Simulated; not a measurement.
# H8OSiSn (built from SMILES O.[SiH3][SnH3]): search for a transition state

Is there a first-order saddle for this four-centre ligand exchange, which should form Sn1–O7, Si2–H6 and break Sn1–Si2, H6–O7, and which two structures does it connect?

The runs use an electronic-structure code, Gaussian basis; PBE0-D4, def2-SVP first, then def2-TZVP.

143 further runs of the same task are left out: 143 set aside as unsound or not needed.

## (1) The system as given

The guess: 11 atoms, charge 0, spin multiplicity 1.

Atoms are counted from 1 here; the program's logs count them from 0.

Bond lengths: Sn1–Si2 3.036 Å, Sn1–H3 1.733 Å, Sn1–H4 1.738 Å, Sn1–H5 1.781 Å, Sn1–O7 2.388 Å, Si2–H6 1.678 Å, Si2–H8 1.472 Å, Si2–H9 1.464 Å, Si2–H10 1.463 Å, O7–H11 0.964 Å. Angles: Si2–Sn1–H3 145.5°, Si2–Sn1–H4 106.1°, Si2–Sn1–H5 86.0°, Si2–Sn1–O7 64.3°, H3–Sn1–H4 104.3°, H3–Sn1–H5 100.7°, H3–Sn1–O7 93.4°, H4–Sn1–H5 106.2°, H4–Sn1–O7 102.7°, H5–Sn1–O7 143.3°, Sn1–Si2–H6 56.6°, Sn1–Si2–H8 144.5°, Sn1–Si2–H9 100.5°, Sn1–Si2–H10 87.0°, H6–Si2–H8 91.9°, H6–Si2–H9 112.4°, H6–Si2–H10 129.5°, H8–Si2–H9 107.1° and more.

Geometry (Å):

```
Sn   -0.7404   -1.2164   -0.4343
Si    0.2099    1.6410   -0.0440
H    -0.2945   -2.8146   -0.9332
H    -2.0044   -1.4682    0.7324
H    -1.5381   -0.6191   -1.9104
H     0.9397    0.3182    0.6861
O     1.1968   -0.9493    0.9370
H     0.8472    2.5739    0.8988
H     0.7636    1.9224   -1.3695
H    -1.2000    2.0310   -0.0657
H     1.8203   -1.4189    1.5029
```

Distances that are to change: Sn1–O7 2.39 Å, Si2–H6 1.68 Å, Sn1–Si2 3.04 Å, H6–O7 1.32 Å.

## (2) Constrained relaxation of the guess

hold/in.yaml reads:

```yaml
crystal:
  periodic: [false, false, false]
  atoms:
    - {symbol: Sn, position_ang: [-0.740400, -1.216400, -0.434300]}
    - {symbol: Si, position_ang: [0.209900, 1.641000, -0.044000]}
    - {symbol: H, position_ang: [-0.294500, -2.814600, -0.933200]}
    - {symbol: H, position_ang: [-2.004400, -1.468200, 0.732400]}
    - {symbol: H, position_ang: [-1.538100, -0.619100, -1.910400]}
    - {symbol: H, position_ang: [0.939700, 0.318200, 0.686100]}
    - {symbol: O, position_ang: [1.196800, -0.949300, 0.937000]}
    - {symbol: H, position_ang: [0.847200, 2.573900, 0.898800]}
    - {symbol: H, position_ang: [0.763600, 1.922400, -1.369500]}
    - {symbol: H, position_ang: [-1.200000, 2.031000, -0.065700]}
    - {symbol: H, position_ang: [1.820300, -1.418900, 1.502900]}
basis:
  gaussian: {orbitals: def2-SVP}
hamiltonian: {xc: pbe0, dispersion: d4}
relax: {f_tol: 0.04, max_steps: 150, escape_saddle: false, constraints: [{distance: [0, 6]}, {distance: [1, 5]}, {distance: [0, 1]}, {distance: [5, 6]}]}
```

On the command line:

```console
dft run in.yaml --threads 4 --pin off --events-out ev --progress --plain --max-ram 9574MiB
```

After this run come: A starting Hessian; Saddle search in the small basis; Saddle search in triple zeta; Vibrations at the point found; Relaxing after a step of 0.30 Å one way along the mode; Relaxing after a step of 0.30 Å the other way along the mode.

Q: Predict the outcome of this session. Wanted: imaginary mode; barrier from the start side; barrier from the end side; energy of the step; pairs that change; zero-point energy at the saddle.

**Answer**, as computed:

| quantity | value |
| --- | --- |
| imaginary mode | 890i cm⁻¹ |
| barrier from the start side | 42.0 kcal/mol |
| barrier from the end side | 34.4 kcal/mol |
| energy of the step | +7.6 kcal/mol |
| pairs that change | Sn1–O7 formed, Si2–H6 formed, Sn1–Si2 broken, H6–O7 broken |
| zero-point energy at the saddle | 1.717 eV |

One imaginary mode, 890i cm⁻¹, makes this a first-order saddle. The two relaxations end on the structures that were planned. At PBE0-D4/def2-TZVP the electronic barrier is 42.0 kcal/mol, about 71 kT at 298 K, and the step runs 7.6 kcal/mol uphill. A step off the saddle overshot and began above it in energy, so the link to its end is likely but not proven. The ends are the nearest minima, not always the lowest complexes.

Timing: 151 of the runs behind this (inputs of 3 to 11 atoms) needed 0.15 s to 2.3 min of wall time each (median 2.1 s), on 4 threads of Arm Neoverse V1. For example: PBE0-D4/def2-SVP (5 runs, 11 atoms), 1 to 67 s each; PBE0-D4/def2-TZVP relaxation (4 runs, 3 to 8 atoms), 0.7 to 28 s each; PBE0-D4/def2-TZVP vibrational analysis (7 runs, 3 to 11 atoms), 0.65 s to 1.9 min each; PBE0-D4/def2-TZVP (2 runs, 11 atoms), 72 s to 2.2 min each. The times give a sense of scale, and aren't a controlled comparison. The hosts were shared with other jobs. The program was a development build.
